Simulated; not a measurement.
# Cu6Rh: what a guessed cell relaxes into, part 2 of 3

The task: take a trial cell of Cu6Rh to zero force and stress.

DFT PBE, scalar-relativistic, plane waves, PAW. Earlier steps stand in the parts before.

### Step 3. Rough relaxation on the coarse mesh

input.yaml: that of step 2 with these lines changed.

```diff
@@ -26 +26,6 @@
   eigenvalues: true
+relax:
+  adjacent_minimum: "off"
+  f_tol: 0.04
+  max_steps: 70
+  cell: { stress_tol: 0.4 }
```

Command:

```console
> dft run input.yaml --threads 1 --pin off --max-ram 2048MiB --backend cpu --events-out ev --progress --plain --runs-dir out
```

Standard output:

```text
Warning: RAYON_NUM_THREADS=1 ignored (pool sized by the plan → 1); use --threads N
Engine: dft, aarch64-unknown-linux-gnu
Pseudopotentials: kind: paw
Pseudopotential: Cu, paw, valence charge 19, recommended cutoff 420 eV (normal), Cu.paw
Pseudopotential: Rh, paw, valence charge 17, recommended cutoff 420 eV (normal), Rh.paw
Functional definition: PBE
  parameter kappa = 0.804
  parameter beta = 0.06672455060314922
  exchange = pbe_x(kappa = kappa, mu = beta*pi^2/3)
  correlation = pbe_c(beta = beta)
Crystal: 7 atoms, lattice volume = 87.936 Å³
Basis set: ecut = 420 eV, 1743 PW (Γ), exchange–correlation on 60×60×60 points (8 copies of the dense FFT grid, shifted against one another)
Bands: 79, of which v1, the nominal top of the filled ones, is band 66 counted from 1 (65 counted from 0)
Symmetry: 48 space group operations
Space group: Pm-3m (ITA 221), of the structure as read, at distance tolerance 4.4e-5 Å
k-points: 10 of 64
Non-local potential: Cu, projectors of the file, l = 0: 3, l = 1: 2, l = 2: 3, l = 3: 1
Non-local potential: Rh, projectors of the file, l = 0: 3, l = 1: 2, l = 2: 2, l = 3: 1
PAW form: soft (Blöchl's): semilocal exchange-correlation on the pseudo side does not see the compensation charge
PAW one-centre angular grid: Cu, 590 points (default); XC on 64 Gauss nodes
PAW one-centre angular grid: Rh, 590 points (default); XC on 64 Gauss nodes
Initial density: superposition of atomic densities (neutral atoms: chi_scale 0, normalization atom), corrected by the library's trained network
Initial wavefunctions: pseudopotential atomic-orbital guess
Functional: x = pbe(κ = 0.804, μ = 0.2195149727645171), c = pbe(β = 0.06672455060314922)
SCF iter   1: F=—  HF=-46120.905054 eV  |F-HF|=—  |Δ(HF+E_count)|=         —  Δρ=2.92e-2  dr2=7.60e-1  ethr=1.77e-3  ⟨swp⟩=5.2  Hψ=2871  notcnv=0  defer=3
preconditioner: auto → LDOS  [insulator: Δε(μ)=0.121 eV  Ē_g=10.816 eV  σ=0.100 eV  W_gap=0.61  n_scr=32 (ndim 8)  ℏωp=34.3 eV  f_vac=0.043  D(μ)=3.24/eV (n_scr^D=26)  ε∞_Penn≈11.1  β→1.0]
SCF iter   2: F=—  HF=-46121.073211 eV  |F-HF|=—  |Δ(HF+E_count)|=   1.68e-1  Δρ=4.07e-2  dr2=7.65e-1  ethr=5.80e-4  ⟨swp⟩=3.0  Hψ=1565  notcnv=0  defer=72
SCF iter   3: F=—  HF=-46120.816735 eV  |F-HF|=—  |Δ(HF+E_count)|=   2.56e-1  Δρ=6.41e-3  dr2=2.78e-2  ethr=5.80e-4  ⟨swp⟩=2.0  Hψ=1156  notcnv=0  defer=72
SCF iter   4: F=—  HF=-46120.811956 eV  |F-HF|=—  |Δ(HF+E_count)|=   4.78e-3  Δρ=3.05e-3  dr2=7.86e-3  ethr=2.12e-5  ⟨swp⟩=2.0  Hψ=1370  notcnv=0  defer=72
SCF iter   5: F=—  HF=-46120.811797 eV  |F-HF|=—  |Δ(HF+E_count)|=   1.59e-4  Δρ=2.03e-3  dr2=3.91e-3  ethr=6.00e-6  ⟨swp⟩=1.0  Hψ=718  notcnv=0  defer=72
SCF iter   6: F=—  HF=-46120.811375 eV  |F-HF|=—  |Δ(HF+E_count)|=   4.22e-4  Δρ=2.63e-4  dr2=8.35e-5  ethr=2.99e-6  ⟨swp⟩=2.1  Hψ=925  notcnv=0  defer=72
SCF iter   7: F=—  HF=-46120.811322 eV  |F-HF|=—  |Δ(HF+E_count)|=   5.25e-5  Δρ=3.04e-5  dr2=5.52e-7  ethr=6.37e-8  ⟨swp⟩=2.3  Hψ=987  notcnv=0  defer=72
SCF iter   8: F=—  HF=-46120.811323 eV  |F-HF|=—  |Δ(HF+E_count)|=   3.47e-7  Δρ=1.11e-5  dr2=1.30e-7  ethr=7.63e-11  ⟨swp⟩=9.2  Hψ=3846  notcnv=0
SCF iter   9: F=-46120.811323 eV  HF=-46120.811323 eV  |F-HF|=8.66e-10  |Δ(HF+E_count)|=   1.06e-8  Δρ=1.74e-6  dr2=3.30e-9  ethr=7.63e-11  ⟨swp⟩=3.1  Hψ=2121  notcnv=0
SCF 1 converged in 9 iterations: F = -46120.811323 eV  dr2 = 3.30e-9
relax step   1: F+E_penalty+E_count = -46120.81132258 eV  Δ(F+E_penalty+E_count) = +0.000e0 eV  max|allowed force component| = 1.884e1 eV/Å  Δτ_max = 0.0000 Å  P = +155.126 GPa  Ω = 87.936 Å³  (9 SCF iters, dr2 threshold 1.00e-7 eV, accepted)
Crystal: 7 atoms, lattice volume = 101.423 Å³
Basis set: ecut = 420 eV, 1935 PW (Γ), exchange–correlation on 60×60×60 points (8 copies of the dense FFT grid, shifted against one another)
Initial density: handed on by an earlier stage of this run
Initial wavefunctions: those handed on with the density
iter 1 solved again at ethr=1.04e-3 eV; its pass at ethr=3.10e-3 eV (dr2=1.36e0 eV) is discarded
SCF iter   1: F=—  HF=-46133.180543 eV  |F-HF|=—  |Δ(HF+E_count)|=         —  Δρ=2.94e-2  dr2=1.36e0  ethr=1.04e-3  ⟨swp⟩=1.8  Hψ=4014  notcnv=0
preconditioner: auto → LDOS  [metal: Δε(μ)=0.073 eV  Ē_g=9.452 eV  σ=0.100 eV  W_gap=0.39  n_scr=32 (ndim 8)  ℏωp=31.9 eV  f_vac=0.065  D(μ)=3.70/eV (n_scr^D=26)  β→1.0]
SCF iter   2: F=—  HF=-46133.170941 eV  |F-HF|=—  |Δ(HF+E_count)|=   9.60e-3  Δρ=1.38e-2  dr2=1.57e-1  ethr=1.04e-3  ⟨swp⟩=2.1  Hψ=1301  notcnv=0
SCF iter   3: F=—  HF=-46133.182693 eV  |F-HF|=—  |Δ(HF+E_count)|=   1.18e-2  Δρ=1.94e-2  dr2=3.24e-1  ethr=1.20e-4  ⟨swp⟩=2.0  Hψ=1483  notcnv=0  defer=66
SCF iter   4: F=—  HF=-46133.152057 eV  |F-HF|=—  |Δ(HF+E_count)|=   3.06e-2  Δρ=9.54e-3  dr2=1.17e-1  ethr=1.20e-4  ⟨swp⟩=2.1  Hψ=1084  notcnv=0  defer=66
SCF iter   5: F=—  HF=-46133.144698 eV  |F-HF|=—  |Δ(HF+E_count)|=   7.36e-3  Δρ=4.18e-3  dr2=1.67e-2  ethr=8.90e-5  ⟨swp⟩=1.1  Hψ=725  notcnv=0  defer=66
SCF iter   6: F=—  HF=-46133.142310 eV  |F-HF|=—  |Δ(HF+E_count)|=   2.39e-3  Δρ=3.89e-4  dr2=2.68e-4  ethr=1.27e-5  ⟨swp⟩=2.1  Hψ=989  notcnv=0  defer=66
SCF iter   7: F=—  HF=-46133.142038 eV  |F-HF|=—  |Δ(HF+E_count)|=   2.72e-4  Δρ=6.37e-5  dr2=3.42e-6  ethr=2.05e-7  ⟨swp⟩=2.0  Hψ=1216  notcnv=0  defer=64
SCF iter   8: F=-46133.142039 eV  HF=-46133.142039 eV  |F-HF|=1.36e-7  |Δ(HF+E_count)|=   4.80e-7  Δρ=2.32e-5  dr2=6.95e-7  ethr=5.34e-10  ⟨swp⟩=8.2  Hψ=3658  notcnv=0
SCF 2 converged in 8 iterations: F = -46133.142039 eV  dr2 = 6.95e-7
relax step   2: F+E_penalty+E_count = -46133.14203880 eV  Δ(F+E_penalty+E_count) = -1.233e1 eV  max|allowed force component| = 4.025e0 eV/Å  Δτ_max = 0.0454 Å  P = +77.204 GPa  Ω = 101.423 Å³  energy of the carried Pulay correction = -1.779e-2 eV  (8 SCF iters, dr2 threshold 7.00e-7 eV, accepted)
Crystal: 7 atoms, lattice volume = 116.249 Å³
Basis set: ecut = 420 eV, 2301 PW (Γ), exchange–correlation on 60×60×60 points (8 copies of the dense FFT grid, shifted against one another)
iter 1 solved again at ethr=5.91e-4 eV; its pass at ethr=3.10e-3 eV (dr2=7.74e-1 eV) is discarded
SCF iter   1: F=—  HF=-46138.494937 eV  |F-HF|=—  |Δ(HF+E_count)|=         —  Δρ=1.96e-2  dr2=7.75e-1  ethr=5.91e-4  ⟨swp⟩=1.8  Hψ=3834  notcnv=0
preconditioner: auto → LDOS  [metal: Δε(μ)=0.050 eV  Ē_g=8.595 eV  σ=0.100 eV  W_gap=0.28  n_scr=32 (ndim 8)  ℏωp=29.8 eV  f_vac=0.093  D(μ)=4.14/eV (n_scr^D=26)  β→1.0]
SCF iter   2: F=—  HF=-46138.435029 eV  |F-HF|=—  |Δ(HF+E_count)|=   5.99e-2  Δρ=1.91e-2  dr2=2.78e-1  ethr=5.91e-4  ⟨swp⟩=2.0  Hψ=1300  notcnv=0
SCF iter   3: F=—  HF=-46138.412903 eV  |F-HF|=—  |Δ(HF+E_count)|=   2.21e-2  Δρ=1.01e-2  dr2=6.51e-2  ethr=2.12e-4  ⟨swp⟩=2.0  Hψ=1354  notcnv=0  defer=66
SCF iter   4: F=—  HF=-46138.394721 eV  |F-HF|=—  |Δ(HF+E_count)|=   1.82e-2  Δρ=1.57e-3  dr2=4.71e-3  ethr=4.97e-5  ⟨swp⟩=2.0  Hψ=1109  notcnv=0  defer=66
SCF iter   5: F=—  HF=-46138.396114 eV  |F-HF|=—  |Δ(HF+E_count)|=   1.39e-3  Δρ=2.16e-3  dr2=5.82e-3  ethr=3.59e-6  ⟨swp⟩=2.1  Hψ=1036  notcnv=0  defer=66
SCF iter   6: F=—  HF=-46138.395656 eV  |F-HF|=—  |Δ(HF+E_count)|=   4.58e-4  Δρ=5.54e-4  dr2=3.67e-4  ethr=3.59e-6  ⟨swp⟩=1.1  Hψ=759  notcnv=0  defer=66
SCF iter   7: F=—  HF=-46138.395709 eV  |F-HF|=—  |Δ(HF+E_count)|=   5.32e-5  Δρ=6.74e-5  dr2=3.83e-6  ethr=2.80e-7  ⟨swp⟩=2.0  Hψ=955  notcnv=0  defer=66
SCF iter   8: F=-46138.395714 eV  HF=-46138.395714 eV  |F-HF|=3.01e-7  |Δ(HF+E_count)|=   4.66e-6  Δρ=1.42e-5  dr2=8.21e-8  ethr=5.34e-10  ⟨swp⟩=8.5  Hψ=3730  notcnv=0
SCF 3 converged in 8 iterations: F = -46138.395714 eV  dr2 = 8.21e-8
relax step   3: F+E_penalty+E_count = -46138.39571419 eV  Δ(F+E_penalty+E_count) = -5.254e0 eV  max|allowed force component| = 1.456e0 eV/Å  Δτ_max = 0.0036 Å  P = +38.633 GPa  Ω = 116.249 Å³  energy of the carried Pulay correction = -3.467e-2 eV  (8 SCF iters, dr2 threshold 7.00e-7 eV, accepted)
[... from here on, the SCF cycles and remarks between the steps are left out ...]
relax step   4: F+E_penalty+E_count = -46140.80364544 eV  Δ(F+E_penalty+E_count) = -2.408e0 eV  max|allowed force component| = 4.853e-1 eV/Å  Δτ_max = 0.0018 Å  P = +10.750 GPa  Ω = 132.438 Å³  energy of the carried Pulay correction = -5.056e-2 eV  (8 SCF iters, dr2 threshold 7.00e-7 eV, accepted)
relax step   5: F+E_penalty+E_count = -46141.02994833 eV  Δ(F+E_penalty+E_count) = -2.263e-1 eV  max|allowed force component| = 1.326e-1 eV/Å  Δτ_max = 0.0001 Å  P = -0.700 GPa  Ω = 139.903 Å³  energy of the carried Pulay correction = -5.714e-2 eV  (8 SCF iters, dr2 threshold 7.00e-7 eV, accepted)
relax step   6: F+E_penalty+E_count = -46141.03228568 eV  Δ(F+E_penalty+E_count) = -2.337e-3 eV  max|allowed force component| = 4.938e-2 eV/Å  Δτ_max = 0.0013 Å  P = +0.041 GPa  Ω = 139.377 Å³  energy of the carried Pulay correction = -5.669e-2 eV  (6 SCF iters, dr2 threshold 7.00e-7 eV, accepted)
relax step   7: F+E_penalty+E_count = -46141.03238092 eV  Δ(F+E_penalty+E_count) = -9.524e-5 eV  max|allowed force component| = 1.512e-4 eV/Å  Δτ_max = 0.0006 Å  P = +0.001 GPa  Ω = 139.386 Å³  energy of the carried Pulay correction = -5.670e-2 eV  (5 SCF iters, dr2 threshold 1.52e-7 eV, accepted)
relax step   8: F+E_penalty+E_count = -46142.13239463 eV  Δ(F+E_penalty+E_count) = -1.100e0 eV  max|allowed force component| = 3.369e-2 eV/Å  Δτ_max = 0.0000 Å  P = +13.651 GPa  Ω = 139.386 Å³  stress off target by 1.37e1 GPa  SCF on the basis re-selected at this cell (its energy is not comparable with the rows above)  (11 SCF iters)
relax step   9: F+E_penalty+E_count = -46142.76242974 eV  Δ(F+E_penalty+E_count) = -6.300e-1 eV  max|allowed force component| = 1.054e-3 eV/Å  Δτ_max = 0.0042 Å  P = +7.967 GPa  Ω = 148.965 Å³  energy of the carried Pulay correction = -5.844e-3 eV  (8 SCF iters, dr2 threshold 7.00e-7 eV, accepted)
relax step  10: F+E_penalty+E_count = -46143.22548774 eV  Δ(F+E_penalty+E_count) = -4.631e-1 eV  max|allowed force component| = 8.681e-2 eV/Å  Δτ_max = 0.0119 Å  P = +0.662 GPa  Ω = 168.506 Å³  energy of the carried Pulay correction = -2.393e-2 eV  (9 SCF iters, dr2 threshold 7.00e-7 eV, accepted)
relax step  11: F+E_penalty+E_count = -46143.22837749 eV  Δ(F+E_penalty+E_count) = -2.890e-3 eV  max|allowed force component| = 3.209e-2 eV/Å  Δτ_max = 0.0001 Å  P = +0.105 GPa  Ω = 170.347 Å³  energy of the carried Pulay correction = -2.549e-2 eV  (7 SCF iters, dr2 threshold 7.00e-7 eV, accepted)
Basis set: ecut = 420 eV, 3287 PW (Γ), exchange–correlation on 80×80×80 points (8 copies of the dense FFT grid, shifted against one another)
iter 1 solved again at ethr=5.30e-6 eV; its pass at ethr=3.10e-3 eV (dr2=6.95e-3 eV) is discarded
SCF iter   1: F=—  HF=-46143.051128 eV  |F-HF|=—  |Δ(HF+E_count)|=         —  Δρ=2.95e-3  dr2=4.02e-3  ethr=5.30e-6  ⟨swp⟩=2.3  Hψ=4156  notcnv=0
preconditioner: auto → LDOS  [insulator: Δε(μ)=0.144 eV  Ē_g=6.552 eV  σ=0.100 eV  W_gap=0.67  n_scr=56 (ndim 8)  ℏωp=24.6 eV  f_vac=0.282  D(μ)=10.59/eV (n_scr^D=92)  ε∞_Penn≈15.1  β→1.0]
SCF iter   2: F=—  HF=-46143.260013 eV  |F-HF|=—  |Δ(HF+E_count)|=   2.09e-1  Δρ=4.91e-3  dr2=2.91e-2  ethr=3.07e-6  ⟨swp⟩=2.2  Hψ=1581  notcnv=0  recentre
SCF iter   3: F=—  HF=-46143.180363 eV  |F-HF|=—  |Δ(HF+E_count)|=   7.96e-2  Δρ=1.57e-3  dr2=4.84e-4  ethr=3.07e-6  ⟨swp⟩=2.0  Hψ=1530  notcnv=0
SCF iter   4: F=—  HF=-46143.253339 eV  |F-HF|=—  |Δ(HF+E_count)|=   7.30e-2  Δρ=5.23e-4  dr2=3.79e-4  ethr=3.69e-7  ⟨swp⟩=3.0  Hψ=1578  notcnv=0
SCF iter   5: F=—  HF=-46143.254515 eV  |F-HF|=—  |Δ(HF+E_count)|=   1.18e-3  Δρ=1.46e-4  dr2=3.78e-5  ethr=2.89e-7  ⟨swp⟩=2.0  Hψ=1074  notcnv=0
SCF iter   6: F=—  HF=-46143.254676 eV  |F-HF|=—  |Δ(HF+E_count)|=   1.62e-4  Δρ=7.69e-5  dr2=1.02e-5  ethr=2.89e-8  ⟨swp⟩=2.0  Hψ=1103  notcnv=0
SCF iter   7: F=—  HF=-46143.254694 eV  |F-HF|=—  |Δ(HF+E_count)|=   1.74e-5  Δρ=3.99e-5  dr2=3.51e-6  ethr=7.76e-9  ⟨swp⟩=2.0  Hψ=1106  notcnv=0
SCF iter   8: F=—  HF=-46143.254708 eV  |F-HF|=—  |Δ(HF+E_count)|=   1.44e-5  Δρ=5.28e-6  dr2=4.93e-8  ethr=2.68e-9  ⟨swp⟩=2.0  Hψ=1096  notcnv=0
SCF iter   9: F=-46143.254708 eV  HF=-46143.254708 eV  |F-HF|=8.49e-9  |Δ(HF+E_count)|=   3.02e-7  Δρ=1.31e-6  dr2=3.34e-9  ethr=3.42e-12  ⟨swp⟩=4.1  Hψ=3012  notcnv=0
SCF 12 converged in 9 iterations: F = -46143.254708 eV  dr2 = 3.34e-9
relax step  12: F+E_penalty+E_count = -46143.25470830 eV  Δ(F+E_penalty+E_count) = -2.633e-2 eV  max|allowed force component| = 2.444e-2 eV/Å  Δτ_max = 0.0000 Å  P = +0.395 GPa  Ω = 170.347 Å³  stress off target by 3.95e-1 GPa  SCF on the basis re-selected at this cell (its energy is not comparable with the rows above)  (9 SCF iters)
basis re-selected at this cell: Δ(F+E_penalty+E_count) = -2.633e-2 eV, ΔP = +0.291 GPa vs the last step (what re-selecting the basis moved, of the pressure what is left beyond the Pulay correction that the steps carried, after the strain that the cell walked since its last selection, with what the two solves' SCF thresholds leave and, on support functions, any second-order correction that the steps lacked; it is no measure of the basis error at this ecutwfc). The dense FFT grid was sized anew with the basis: this SCF ran on 40×40×40 points, the steps before it on 36×36×36, so part of this shift can come from that change (see relax.cell in the input reference). This SCF's stress stands 3.95e-1 GPa from its target on what of the cell is left free (relax.cell.stress_tol is 4.00e-1 GPa) and its largest allowed force component is 2.44e-2 eV/Å (relax.f_tol is 4.00e-2 eV/Å): within both
SCF converged after 9 iterations
Free energy (F): -46143.254708 eV
Harris-Foulkes:  -46143.254708 eV  (|F-HF|=8.49e-9)
Internal energy: -46143.202065 eV  (E = F + TS)
E sigma→0 (E₀):  -46143.228386 eV
Entropy (-TS):   -0.052644 eV (-7.521 meV/atom)
Fermi energy:    6.184964 eV
--- Per-component energies (eV) ---
  E_band       = -3605.181807
  E_kinetic    = 2373.428315
  E_local      = -41809.128734  (includes V_loc(G=0)·N_el)
  E_nonlocal   = 2726.726276
  E_hartree    = 18541.520319
  E_xc         = -744.174908
  E_vxc        = -950.906612  (∫ρ·V_xc dr)
  E_paw        = -13589.858888  (= ΣΔE_a)
  E_vpaw       = -3028.348332  (= ΣTr[D̂ρ^β])
  E_aug_tail   = 0.002623  (compensation charges beyond the density's cutoff)
  E_ewald      = -13641.717068
  E_smearing   = -0.052644  (= −TS)
  E_closure    = 0.000000  (closes the sum)
  Σ components = -46143.254708   (vs F -46143.254708, Δ=0.00e0)
--- Forces (eV/Å), atoms counted from 1 ---
  atom   1  Cu    -0.00000000    -0.00000000    -0.02443738
  atom   2  Cu     0.00000000     0.00000000     0.02443738
  atom   3  Cu    -0.02443738    -0.00000000    -0.00000000
  atom   4  Cu     0.02443738     0.00000000     0.00000000
  atom   5  Cu    -0.00000000    -0.02443738     0.00000000
  atom   6  Cu     0.00000000     0.02443738    -0.00000000
  atom   7  Rh    -0.00000000     0.00000000     0.00000000
  max |Σ_I F_I| component: 3.47e-17 eV/Å
--- Stress (GPa, compression-positive) ---
        0.395443       0.000000      -0.000000
       -0.000000       0.395443      -0.000000
       -0.000000      -0.000000       0.395443
  P = ⅓ Tr σ = 0.3954 GPa (3.954 kbar)
--- Band table (eV; the first three rows and the last of 10) ---
  k-point 0: bands = ["-105.7889", "-105.7673", "-105.7673", "-105.7577", "-105.7577", "-105.7577", "-70.2607", "-63.4526", "-63.3346", "-63.3346", "-63.2496", "-63.2496", "-63.2496", "-63.1109", "-63.1109", "-63.1109", "-63.0791", "-63.0791", "-63.0791", "-63.0790", "-63.0790", "-63.0790", "-63.0336", "-63.0336", "-63.0336", "-38.2287", "-38.2287", "-38.2287", "-0.5537", "2.3530", "2.5570", "2.5570", "2.5570", "3.1693", "3.1693", "3.1693", "3.3134", "3.3134", "3.4228", "3.4228", "3.5021", "3.6220", "3.6220", "3.6220", "4.3604", "4.3604", "4.3604", "4.3774", "4.3774", "4.3774", "4.4230", "4.4230", "4.4230", "4.7841", "4.7841", "5.0301", "5.3770", "5.3770", "5.3770", "5.8500", "5.8500", "6.0559", "6.0559", "6.0559", "6.4035", "6.5422", "6.5422", "6.5422", "7.1545", "7.1545", "9.6972", "11.9150", "11.9150", "11.9150", "12.7341", "12.7341", "12.7341", "12.7626", "12.7626"]
  k-point 1: bands = ["-105.7875", "-105.7710", "-105.7673", "-105.7577", "-105.7577", "-105.7555", "-70.2607", "-63.4434", "-63.3567", "-63.3346", "-63.2494", "-63.2494", "-63.2337", "-63.1150", "-63.1150", "-63.1110", "-63.0821", "-63.0791", "-63.0791", "-63.0790", "-63.0726", "-63.0726", "-63.0362", "-63.0362", "-63.0336", "-38.2287", "-38.2287", "-38.2287", "-0.3841", "2.2805", "2.5018", "2.6162", "2.6162", "3.0417", "3.0417", "3.1906", "3.3584", "3.3861", "3.4139", "3.4506", "3.4590", "3.6089", "3.7406", "3.7406", "4.1638", "4.2268", "4.2268", "4.3153", "4.3816", "4.3816", "4.4355", "4.5743", "4.5743", "4.7410", "4.7840", "4.9670", "5.0620", "5.1557", "5.1557", "5.3770", "5.9200", "5.9762", "5.9762", "6.0109", "6.0618", "6.8760", "7.0686", "7.0686", "7.0923", "9.0102", "9.1765", "10.2519", "10.2519", "11.9221", "11.9817", "12.8091", "13.0650", "13.0650", "14.4102"]
  k-point 2: bands = ["-105.7855", "-105.7745", "-105.7673", "-105.7578", "-105.7578", "-105.7540", "-70.2607", "-63.4295", "-63.3802", "-63.3346", "-63.2491", "-63.2491", "-63.2210", "-63.1182", "-63.1182", "-63.1110", "-63.0853", "-63.0791", "-63.0791", "-63.0790", "-63.0661", "-63.0661", "-63.0397", "-63.0397", "-63.0336", "-38.2287", "-38.2287", "-38.2287", "-0.1714", "1.9737", "2.7023", "2.7222", "2.7222", "2.8877", "2.8877", "3.2213", "3.3791", "3.3882", "3.3930", "3.4802", "3.5640", "3.5717", "3.6929", "3.8683", "3.8683", "4.1250", "4.1250", "4.1926", "4.3777", "4.3777", "4.5419", "4.6635", "4.6775", "4.7406", "4.7406", "4.7839", "4.9081", "4.9081", "5.0890", "5.3770", "5.9445", "5.9445", "5.9994", "6.0677", "6.0938", "7.0192", "7.0562", "7.7506", "7.7506", "8.4176", "9.1210", "9.1210", "11.0773", "11.5376", "11.9295", "12.6590", "13.7615", "13.7615", "14.1751"]
  k-point 9: bands = ["-105.7745", "-105.7745", "-105.7745", "-105.7723", "-105.7505", "-105.7505", "-70.2607", "-63.3799", "-63.3799", "-63.3799", "-63.3164", "-63.1975", "-63.1975", "-63.1244", "-63.1244", "-63.1244", "-63.0722", "-63.0722", "-63.0722", "-63.0656", "-63.0656", "-63.0656", "-63.0470", "-63.0470", "-63.0470", "-38.2287", "-38.2287", "-38.2287", "0.8285", "2.1752", "2.1752", "2.1752", "2.6866", "2.6866", "2.6866", "3.1757", "3.3328", "3.4674", "3.4674", "3.4674", "3.7214", "3.7214", "3.8225", "3.8225", "3.8225", "4.2378", "4.2378", "4.2378", "4.2840", "4.2840", "4.2840", "4.5895", "4.5895", "5.0611", "5.0611", "5.0611", "5.1190", "5.1190", "5.1190", "5.1908", "5.1908", "5.1942", "6.1070", "6.1070", "6.4151", "6.4151", "6.4151", "7.1540", "7.1540", "7.1540", "7.7025", "12.3622", "12.3622", "12.3622", "14.7712", "14.7712", "14.7712", "15.7924", "16.1104"]
--- Relaxed structure (10 steps of the walk, 10 accepted, 2 SCFs on fresh bases) ---
  F+E_penalty+E_count = -46143.25470830 eV   max|allowed force component| = 2.444e-2 eV/Å   (the final SCF, on the basis selected at the relaxed cell)
  cell:  # Å, volume = 170.3473 Å³
    - [5.5434286090618965, 2.7620042197240904e-33, -2.7602488148268626e-33]
    - [3.789166856730616e-33, 5.5434286090618965, 8.024708101613482e-36]
    - [-7.05923540813811e-34, 8.024708101613482e-36, 5.5434286090618965]
  atoms:
    - { symbol: Cu, position: [0.5, 0.5, 0.19955964884563826] }
    - { symbol: Cu, position: [0.5, 0.5, 0.8004403511543619] }
    - { symbol: Cu, position: [0.19955964884563826, 0.5, 0.5] }
    - { symbol: Cu, position: [0.8004403511543619, 0.5, 0.5] }
    - { symbol: Cu, position: [0.5, 0.19955964884563826, 0.5] }
    - { symbol: Cu, position: [0.5, 0.8004403511543619, 0.5] }
    - { symbol: Rh, position: [-1.9156665110225068e-20, -1.7937604603211137e-19, -1.7153922848701929e-19] }
```

Run time: 81 s. Hardware: 1 thread of Arm Neoverse V2, shared host; peak memory 0.47 GiB.

The steps of the relaxation:

| step | E - E(step 1) (eV/cell) | largest force component (eV/Å) | pressure (GPa) | volume (Å³) |
| --- | --- | --- | --- | --- |
| 1 | 0.0000 | 18.8409 | 155.13 | 87.94 |
| 2 | -12.3307 | 4.0249 | 77.20 | 101.42 |
| 3 | -17.5844 | 1.4563 | 38.63 | 116.25 |
| 4 | -19.9923 | 0.4853 | 10.75 | 132.44 |
| 5 | -20.2186 | 0.1326 | -0.70 | 139.90 |
| 6 | -20.2210 | 0.0494 | 0.04 | 139.38 |
| 7 | -20.2211 | 0.0002 | 0.00 | 139.39 |
| 8 | -21.3211 | 0.0337 | 13.65 | 139.39 |
| 9 | -21.9511 | 0.0011 | 7.97 | 148.96 |
| 10 | -22.4142 | 0.0868 | 0.66 | 168.51 |
| 11 | -22.4171 | 0.0321 | 0.10 | 170.35 |
| 12 | -22.4434 | 0.0244 | 0.40 | 170.35 |

Step 1 is the start. Steps 8, 12 each repeat the geometry before them on a plane-wave basis chosen anew, so the energy can jump there without any move.

|  | before | after | change |
| --- | --- | --- | --- |
| a (Å) | 4.447 | 5.543 | +24.7 % |
| b (Å) | 4.447 | 5.543 | +24.7 % |
| c (Å) | 4.447 | 5.543 | +24.7 % |
| volume (Å³/atom) | 12.56 | 24.34 | +93.7 % |
| shortest distance (Å) | 1.841 | 2.212 | +20.2 % |
| space group (0.01 Å) | Pm-3m | Pm-3m | same |

Forces and stress were held to the start's 48 operations: a distortion of lower symmetry was not tested.

(Part 2 of 3 ends here.)
